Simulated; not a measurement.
HPbNO4:

```
CELL_PARAMETERS angstrom
3.85707 0.00178 -0.03658
0.17353 4.33436 -0.01647
0.75803 0.83873 5.87662
ATOMIC_POSITIONS crystal
H 0.61511 0.89559 0.19844
Pb 0.64597 0.44651 0.91685
N 0.71474 0.23810 0.50058
O 0.16958 0.47007 0.77768
O 0.62919 0.97045 0.49845
O 0.56424 0.92583 0.03849
O 0.78022 0.42250 0.31951
```

The cell was built by a generator and needn't be a form met in nature.

| Item | Value |
| --- | --- |
| Program | unnamed code |
| Task | relaxation of cell and atoms |
| Functional | r2SCAN |
| Dispersion | rVV10 |
| Potentials or basis | built-in PAW |
| Cutoff | 500 eV (not typed: the program's choice for these potentials) |
| k mesh | 5 × 5 × 4 |
| Occupations | fermi-dirac, width 0.05 eV |
| Spin | no spin polarisation |

At the start: volume 14.06 Å³/atom.

Where does the relaxation end?

It ends after 20 steps and the volume is 11.88 Å³/atom (-15.5 %); space group P1 (No. 1, to 0.05 Å).

Step by step:
```csv
step,energy change (eV),largest force (eV/Å),volume (Å³)
1,0.0000,0.5320,98.41
2,-0.1374,0.3969,88.96
3,-0.1593,0.5864,87.73
4,-0.1828,0.3264,86.82
5,-0.1976,0.3763,85.38
6,-0.2057,0.3287,85.43
7,-0.2140,0.1741,83.96
8,-0.2190,0.1428,83.59
9,-0.2209,0.1809,83.59
10,-0.2224,0.0648,83.30
11,-0.2235,0.1141,83.29
12,-0.2240,0.0650,83.30
13,-0.2243,0.0549,83.20
14,-0.2245,0.0393,83.19
15,-0.2246,0.0310,83.16
16,-0.2246,0.0126,83.14
17,-0.2246,0.0100,83.14
18,-0.2158,0.0157,83.14
19,-0.2158,0.0057,83.19
20,-0.2159,0.0057,83.19
```

Final structure:
```
H Pb N O
1.0
     3.71845    0.24714    0.03081
     0.44349    4.07428    0.05167
     0.88366    0.92172    5.54842
H Pb N O
1 1 1 4
Direct
  0.55854 0.89431 0.21803
  0.65143 0.44419 0.90608
  0.76326 0.20346 0.50213
  0.16481 0.55528 0.76412
  0.62268 0.95376 0.50610
  0.50412 0.93689 0.05100
  0.85421 0.38116 0.30255
```

Caveat: the volume moved by over 15 %; the plane-wave basis is chosen anew once the cell has moved, so the energies of steps on either side of that aren't comparable; the PAW data sets come from PBE, with cores solved anew for the run's functional, which leaves a small shift of forces and pressure.

The run behind this (7 atoms in its input) took 3.8 min on 8 threads of Intel Xeon Platinum 8259CL (Skylake/Cascade Lake), with a peak memory of 0.88 GiB. Launch command: `dft run input.yaml --threads 8 --pin off --max-ram 20480MiB --backend cpu --events-out ev --progress --plain --runs-dir out`. The host was shared with other jobs. The program was a development build.
